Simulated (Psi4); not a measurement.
# CsNa (NaCs): revPBE/def2-TZVPPD (core potential)

What is the energy change on altering one bond length of CsNa (NaCs) at revPBE/def2-TZVPPD (core potential)? 

The calculation is run with Psi4 1.11.

2 further runs of the same task are left out: 2 set aside as unsound or not needed.

### 1 The structure to begin with

The species is CsNa (2 atoms), meant as a singlet with charge 0. SMILES: `[Na][Cs]`. The shape is that of a PBE0-D4/def2-TZVP optimisation.

Bond lengths: Na1–Cs2 3.905 Å.

### 2 Energy and gradient at revPBE/def2-TZVPPD (core potential)

Input file job.json:

```json
{
 "schema_name": "qcschema_input",
 "schema_version": 1,
 "molecule": {
  "schema_name": "qcschema_molecule",
  "schema_version": 2,
  "symbols": ["Na", "Cs"],
  "geometry": [0.0, 0.0, -0.48998709, 0.0, 0.0, 6.88920446],
  "molecular_charge": 0,
  "molecular_multiplicity": 1,
  "fix_symmetry": "c1",
  "fix_com": true,
  "fix_orientation": true
 },
 "driver": "gradient",
 "model": {
  "method": "revpbe",
  "basis": "def2-TZVPPD"
 },
 "keywords": {
  "puream": true,
  "e_convergence": 1e-09,
  "d_convergence": 1e-08,
  "scf_type": "pk",
  "dft_radial_points": 99,
  "dft_spherical_points": 590,
  "scf_properties": ["LOWDIN_CHARGES", "WIBERG_LOWDIN_INDICES", "MAYER_INDICES"]
 }
}
```

Run with:

```
$ psi4 --qcschema job.json -n 1 --memory 2200MB
```

stdout:

```text
[...]
    !!!  WARNING: ECP capability is in beta. Please check occupations closely.  !!!
[...]
  Running in c1 symmetry.
[...]
  Nuclear repulsion =   13.416103827796691
[...]
  Multiplicity = 1
[...]
  Nalpha       = 10
  Nbeta        = 10
[...]
    Number of basis functions: 74
[...]
   @RKS iter   1:  -182.38091487676519   -3.62788e-01   2.78995e-03 ADIIS/DIIS
[...]
   @RKS iter  12:  -182.43233614875805   -9.03810e-12   1.23275e-09 DIIS
[...]
    Orbital Energies [Eh]
    ---------------------
    Doubly Occupied:
       1A    -37.926211     2A     -2.040279     3A     -1.012426
       4A     -1.012265     5A     -1.012265     6A     -0.993874
       7A     -0.499888     8A     -0.499888     9A     -0.497350
      10A     -0.092938
[...]
  @RKS Final Energy:  -182.43233614875805
   => Energetics <=
    Nuclear Repulsion Energy =             13.4161038277966913
    One-Electron Energy =                -287.9541714804900607
    Two-Electron Energy =                 109.6622006264869782
    DFT Exchange-Correlation Energy =     -17.5564691225516718
    Empirical Dispersion Energy =           0.0000000000000000
    VV10 Nonlocal Energy =                  0.0000000000000000
    Total Energy =                       -182.4323361487580542
[...]
 Multipole Moments:
 ------------------------------------------------------------------------------------
     Multipole            Electronic (a.u.)      Nuclear  (a.u.)        Total (a.u.)
 ------------------------------------------------------------------------------------
 L = 1.  Multiply by 2.5417464519 to convert [e a0] to [Debye]
 Dipole X            :         -0.0000008            0.0000000           -0.0000008
 Dipole Y            :         -0.0000002            0.0000000           -0.0000002
 Dipole Z            :        -54.9168172           56.6129822            1.6961650
 Magnitude           :                                                    1.6961650
[...]
  -Total Gradient:
     Atom            X                  Y                   Z
    ------   -----------------  -----------------  -----------------
       1       -0.000000000155    -0.000000000044     0.000789136755
       2        0.000000000155     0.000000000044    -0.000790593860
[...]
```

The result, in JSON:

```text
{
 "driver": "gradient",
 "model": {
  "method": "revpbe",
  "basis": "def2-TZVPPD"
 },
 "success": true,
 "return_result": [-1.5494584565197793e-10, -4.3974892297937737e-11, 0.0007891367546760814, 1.5468967810842455e-10, 4.4010822276876345e-11, -0.0007905938597001748],
 "properties": {
  "calcinfo_nbasis": 74,
  "calcinfo_nmo": 74,
  "calcinfo_nalpha": 10,
  "calcinfo_nbeta": 10,
  "calcinfo_natom": 2,
  "nuclear_repulsion_energy": 13.416103827796691,
  "return_energy": -182.43233614875805,
  "return_gradient": [-1.5494584565197793e-10, -4.3974892297937737e-11, 0.0007891367546760814, 1.5468967810842455e-10, 4.4010822276876345e-11, -0.0007905938597001748],
  "scf_one_electron_energy": -287.95417148049006,
  "scf_two_electron_energy": 109.66220062648698,
  "scf_xc_energy": -17.556469122551672,
  "scf_dipole_moment": [-7.911146383981759e-07, -2.2523614783588813e-07, 1.6961649592190469],
  "scf_total_energy": -182.43233614875805,
  "scf_total_gradient": [-1.5494584565197793e-10, -4.3974892297937737e-11, 0.0007891367546760814, 1.5468967810842455e-10, 4.4010822276876345e-11, -0.0007905938597001748],
  "scf_iterations": 12
 }
}
```

Run time: 14 s. Hardware: 1 thread of Intel Xeon at 2.50GHz (Skylake/Cascade Lake), shared host; peak memory 0.47 GiB.

### 3 The distorted shape, same level

Input file csna.xyz:

```xyz
2
CsNa
Na     0.000000     0.000000    -2.211790
Cs     0.000000     0.000000     3.645610
```

Input file csna.py:

```python
import psi4

psi4.set_memory('2200 MB')
psi4.set_num_threads(1)
psi4.set_output_file('psi4.out', False)

with open('csna.xyz') as f:
    atoms = ''.join(f.readlines()[2:])
mol = psi4.geometry('0 1\n' + atoms + 'symmetry c1\nno_reorient\nno_com')

options = {'basis': 'def2-TZVPPD', 'reference': 'rks', 'puream': True, 'e_convergence': 1e-09, 'd_convergence': 1e-08, 'scf_type': 'pk', 'dft_radial_points': 99, 'dft_spherical_points': 590}
psi4.set_options(options)

e_tot, wfn = psi4.gradient('revpbe', molecule=mol, return_wfn=True)
psi4.oeprop(wfn, 'LOWDIN_CHARGES', 'WIBERG_LOWDIN_INDICES', 'MULLIKEN_CHARGES', title='REVPBE')
print('gradient / Eh bohr^-1')
print(e_tot.np.round(6))
print(f'energy = {wfn.energy():.10f} Eh')
```

Run with:

```
$ python csna.py
```

psi4.out:

```text
[...]
    !!!  WARNING: ECP capability is in beta. Please check occupations closely.  !!!
[...]
  Running in c1 symmetry.
[...]
  Nuclear repulsion =    8.943992873344827
[...]
  Multiplicity = 1
[...]
  Nalpha       = 10
  Nbeta        = 10
[...]
    Number of basis functions: 74
[...]
   @RKS iter   1:  -182.36581313414513   -3.74362e-01   2.03299e-03 DIIS/ADIIS
[...]
   @RKS iter  16:  -182.41725539132545   -1.84741e-12   2.25924e-09 DIIS
[...]
    Orbital Energies [Eh]
    ---------------------
    Doubly Occupied:
       1A    -37.940975     2A     -2.054273     3A     -1.026325
       4A     -1.026325     5A     -1.025971     6A     -1.009330
       7A     -0.514649     8A     -0.514649     9A     -0.512484
      10A     -0.087473
[...]
  @RKS Final Energy:  -182.41725539132545
   => Energetics <=
    Nuclear Repulsion Energy =              8.9439928733448273
    One-Electron Energy =                -278.7493539298598648
    Two-Electron Energy =                 104.9138880208227391
    DFT Exchange-Correlation Energy =     -17.5257823556331758
    Empirical Dispersion Energy =           0.0000000000000000
    VV10 Nonlocal Energy =                  0.0000000000000000
    Total Energy =                       -182.4172553913254546
[...]
 Multipole Moments:
 ------------------------------------------------------------------------------------
     Multipole            Electronic (a.u.)      Nuclear  (a.u.)        Total (a.u.)
 ------------------------------------------------------------------------------------
 L = 1.  Multiply by 2.5417464519 to convert [e a0] to [Debye]
 Dipole X            :         -0.0000001            0.0000000           -0.0000001
 Dipole Y            :          0.0000001            0.0000000            0.0000001
 Dipole Z            :        -13.8509294           16.0263893            2.1754600
 Magnitude           :                                                    2.1754600
[...]
  -Total Gradient:
     Atom            X                  Y                   Z
    ------   -----------------  -----------------  -----------------
       1        0.000000000011    -0.000000000008    -0.004729536523
       2       -0.000000000011     0.000000000008     0.004730309577
[...]
  Mulliken Charges: (a.u.)
   Center  Symbol    Alpha    Beta     Spin     Total
       1    NA     5.57759  5.57759  0.00000 -0.15517
       2    CS     4.42241  4.42241  0.00000  0.15517
   Total alpha = 10.00000, Total beta = 10.00000, Total charge =  0.00000
  Lowdin Charges: (a.u.)
   Center  Symbol    Alpha    Beta     Spin     Total
       1    NA     5.54585  5.54585  0.00000 -0.09170
       2    CS     4.45415  4.45415  0.00000  0.09170
  Total alpha = 10.00000, Total beta = 10.00000, Total charge = -0.00000
[...]
```

Standard output:

```text
gradient / Eh bohr^-1
[[ 0.      -0.      -0.00473]
 [-0.       0.       0.00473]]
energy = -182.4172553913 Eh
```

Run time: 13 s. Hardware: 1 thread of Intel Xeon at 2.50GHz (Skylake/Cascade Lake), shared host; peak memory 0.46 GiB.

### 4 Summary of results

Level: revPBE/def2-TZVPPD (core potential).

| quantity | value |
| --- | --- |
| first shape: total energy | -182.43234 Eh |
| first shape: dipole moment | 4.31 D |
| first shape: HOMO energy | -2.53 eV |
| first shape: LUMO energy | -1.55 eV |
| first shape: HOMO–LUMO gap | 0.98 eV |
| first shape: largest force on an atom | 0.041 eV/Å |
| distorted shape: total energy | -182.41726 Eh |
| distorted shape: dipole moment | 5.53 D |
| distorted shape: HOMO energy | -2.38 eV |
| distorted shape: LUMO energy | -1.98 eV |
| distorted shape: HOMO–LUMO gap | 0.40 eV |
| distorted shape: largest force on an atom | 0.243 eV/Å |
| energy change with the Na1–Cs2 bond stretched from 3.905 to 5.857 Å | 0.410 eV |

**Reading.** With the Na1–Cs2 bond stretched from 3.905 to 5.857 Å the energy rises by 0.41 eV (39.6 kJ/mol). The first shape isn't relaxed at this level, so the change isn't measured from a minimum. A restricted reference can't describe the breaking bond well at this length.
